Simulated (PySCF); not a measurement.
# CH2FI (fluoroiodomethane) at 6 levels

Wanted: a comparison of 6 runs (HF/STO-3G, HF/3-21G, B2PLYP/def2-SVP, BHLYP/def2-SVP, wB97M-V/def2-SVP, SCS-MP2/def2-SVP) of CH2FI (fluoroiodomethane). The job is set up through a Python script.

The calculation is run with PySCF 2.14.0.

1 further run of the same task is left out (set aside as unsound or not needed).

**1. The structure to begin with**

CH2FI: 5 atoms, total charge 0, spin state singlet. SMILES: `FCI`. One bond was lengthened or shortened from a relaxed shape.

Bond lengths: F1–C2 1.556 Å, C2–I3 2.142 Å, C2–H4 1.088 Å, C2–H5 1.088 Å. Angles: F1–C2–I3 111.0°, F1–C2–H4 109.9°, F1–C2–H5 109.9°, I3–C2–H4 106.6°, I3–C2–H5 106.6°, H4–C2–H5 112.7°.

**2. The energy at HF/STO-3G (run 1)**

Input file calc.py:

```python
from pyscf import gto

mol = gto.M(
    atom='''
F    1.351692   0.834679  -0.217345
C    0.160600  -0.114100   0.103400
I   -1.632300   0.547900  -0.864200
H    0.368100  -1.112000  -0.277200
H   -0.042700  -0.106200   1.172200
''',
    max_memory=1860,
    spin=0,
    basis='sto-3g',
    verbose=3,
)

hf = mol.RHF()
hf.conv_tol = 1e-10
hf.kernel()
if not hf.converged:
    hf = hf.newton().run(hf.mo_coeff, hf.mo_occ)

energy = hf.e_tot
print('E(%s) = %.9f' % ('HF', energy))
```

Launch:

```console
$ OMP_NUM_THREADS=1 python calc.py
```

Log:

```text
converged SCF energy = -6987.25929179812
E(HF) = -6987.259291798
```

Run time: 6.9 s. Hardware: 1 thread of Intel Xeon at 2.50GHz (Skylake/Cascade Lake), shared host; peak memory 0.12 GiB.

**3. A single-point energy at HF/3-21G (run 2)**

Input file input.py:

```python
from pyscf import gto, scf

mol = gto.M(
    atom=[
    ('F', (1.351692, 0.834679, -0.217345)),
    ('C', (0.160600, -0.114100, 0.103400)),
    ('I', (-1.632300, 0.547900, -0.864200)),
    ('H', (0.368100, -1.112000, -0.277200)),
    ('H', (-0.042700, -0.106200, 1.172200)),
],
    spin=0,
    basis='3-21g',
    max_memory=1860,
    verbose=3,
)

calc0 = scf.RHF(mol)
calc0.conv_tol = 1e-10
calc0.kernel()
if not calc0.converged:
    calc0 = calc0.newton().run(calc0.mo_coeff, calc0.mo_occ)

energy = calc0.e_tot
print('E(%s) = %.9f' % ('HF', energy))
```

Launch:

```console
$ OMP_NUM_THREADS=1 python input.py
```

Log:

```text
converged SCF energy = -7024.98335446473
E(HF) = -7024.983354465
```

It took 8.2 s on 1 thread of Intel Xeon at 2.50GHz (Skylake/Cascade Lake), shared host; peak memory 0.12 GiB.

**4. A single-point energy at B2PLYP/def2-SVP (core potential) (run 3)**

Input file calc.py:

```python
from pyscf import gto, dft, mp

system = gto.Mole()
system.atom = '''
F      1.351692     0.834679    -0.217345
C      0.160600    -0.114100     0.103400
I     -1.632300     0.547900    -0.864200
H      0.368100    -1.112000    -0.277200
H     -0.042700    -0.106200     1.172200
'''
system.max_memory = 1860
system.verbose = 4
system.ecp = {'I': 'def2-svp'}
system.charge = 0
system.basis = 'def2-svp'
system.spin = 0
system.build()

ks = dft.RKS(system)
ks.xc = '0.53*HF + 0.47*B88, 0.73*LYP'
ks.conv_tol = 1e-10
ks.grids.level = 5
ks.kernel()
if not ks.converged:
    ks = ks.newton().run(ks.mo_coeff, ks.mo_occ)

pt = mp.MP2(ks, frozen=6).run()
e_tot = ks.e_tot + 0.27 * pt.e_corr
print('PT2 part  %.8f' % (0.27 * pt.e_corr))
print(f'total energy: {e_tot:.8f} hartree')
```

Launch:

```console
$ OMP_NUM_THREADS=1 python calc.py
```

Log:

```text
PySCF version 2.14.0

[... 81 lines left out ...]
converged SCF energy = -436.152392761026
[... 1 line left out ...]
******** <class 'pyscf.mp.mp2.RMP2'> ********
nocc = 15, nmo = 58
frozen orbitals 6
E(RMP2) = -436.704856875176  E_corr = -0.552464114150105
E(SCS-RMP2) = -436.688688106741  E_corr = -0.536295345714661
E_corr(same-spin) = -0.14614798992169
E_corr(oppo-spin) = -0.406316124228415
PT2 part  -0.14916531
total energy: -436.30155807 hartree
```

Run time: 49 s. Hardware: 1 thread of Intel Xeon at 2.50GHz (Skylake/Cascade Lake), shared host; peak memory 0.33 GiB.

Runs 4 to 5 aren't shown in full; the table further down has their settings and results.

**5. The energy at SCS-MP2/def2-SVP (core potential) (run 6)**

Input file input.py:

```python
from pyscf import gto, mp

mol = gto.M(
    atom='''
F      1.351692     0.834679    -0.217345
C      0.160600    -0.114100     0.103400
I     -1.632300     0.547900    -0.864200
H      0.368100    -1.112000    -0.277200
H     -0.042700    -0.106200     1.172200
''',
    max_memory=1860,
    verbose=3,
    spin=0,
    basis='def2-svp',
    ecp={'I': 'def2-svp'},
)

myscf = mol.RHF()
myscf.conv_tol = 1e-10
myscf.kernel()
if not myscf.converged:
    myscf = myscf.newton().run(myscf.mo_coeff, myscf.mo_occ)

pt = mp.MP2(myscf, frozen=6).run()
e_tot = myscf.e_tot + 1.2 * pt.e_corr_os + pt.e_corr_ss / 3
print('E(%s) = %.9f' % ('SCS-MP2', e_tot))
```

Launch:

```console
$ OMP_NUM_THREADS=1 python input.py
```

Log:

```text
converged SCF energy = -434.962607226656
E(RMP2) = -435.414502940704  E_corr = -0.451895714047568
E(SCS-RMP2) = -435.401307745665  E_corr = -0.438700519008853
E(SCS-MP2) = -435.401307746
```

Run time: 6.6 s. Hardware: 1 thread of Intel Xeon at 2.50GHz (Skylake/Cascade Lake), shared host; peak memory 0.14 GiB.

**6. The series**

```tsv
run	level	core potential	frozen core orbitals	energy (Eh)	dipole moment (D) of the reference	HOMO energy (eV)	LUMO energy (eV)	wall time
1	HF/STO-3G	–	–	-6987.259292	1.65	-7.72	7.63	6.9 s
2	HF/3-21G	–	–	-7024.983354	2.56	-10.25	2.54	8.2 s
3	B2PLYP/def2-SVP (core potential)	def2-svp	6	-436.301558	2.32	-8.67	0.08	49 s
4	BHLYP/def2-SVP (core potential)	def2-svp	–	-436.586432	2.31	-8.74	-0.25	28 s
5	wB97M-V/def2-SVP (core potential)	def2-svp	–	-436.634121	2.14	-9.88	0.86	3.2 min
6	SCS-MP2/def2-SVP (core potential)	def2-svp	6	-435.401308	2.58	-10.41	2.30	6.6 s
```

**7. Results**

```
                                          quantity          value
                               run 6: total energy  -435.40131 Eh
       run 6: dipole moment (Hartree–Fock density)         2.58 D
        run 6: HOMO energy (Hartree–Fock orbitals)      -10.41 eV
        run 6: LUMO energy (Hartree–Fock orbitals)        2.30 eV
      run 6: HOMO–LUMO gap (Hartree–Fock orbitals)       12.71 eV
run 6: correlation energy (6 core orbitals frozen)     -438.7 mEh
```

In words: Over runs 1, 2, 3, 4, 5 the dipole moment (its size) runs from 1.65 D (HF/STO-3G) to 2.56 D (HF/3-21G). Over runs 1, 2, 3, 4, 5 the HOMO–LUMO gap runs from 8.49 eV (BHLYP/def2-SVP) to 15.35 eV (HF/STO-3G). The two ends differ in method and basis and core potential. Totals of different functionals can't be ranked against each other. Some runs of one species differ in core potentials or relativity; totals across that change don't compare. In run 1 the basis is minimal, so the values are rough. In runs 1, 2 relativity is left out where basis or elements ask for it. All runs together took 4.9 min, the longest 3.2 min.
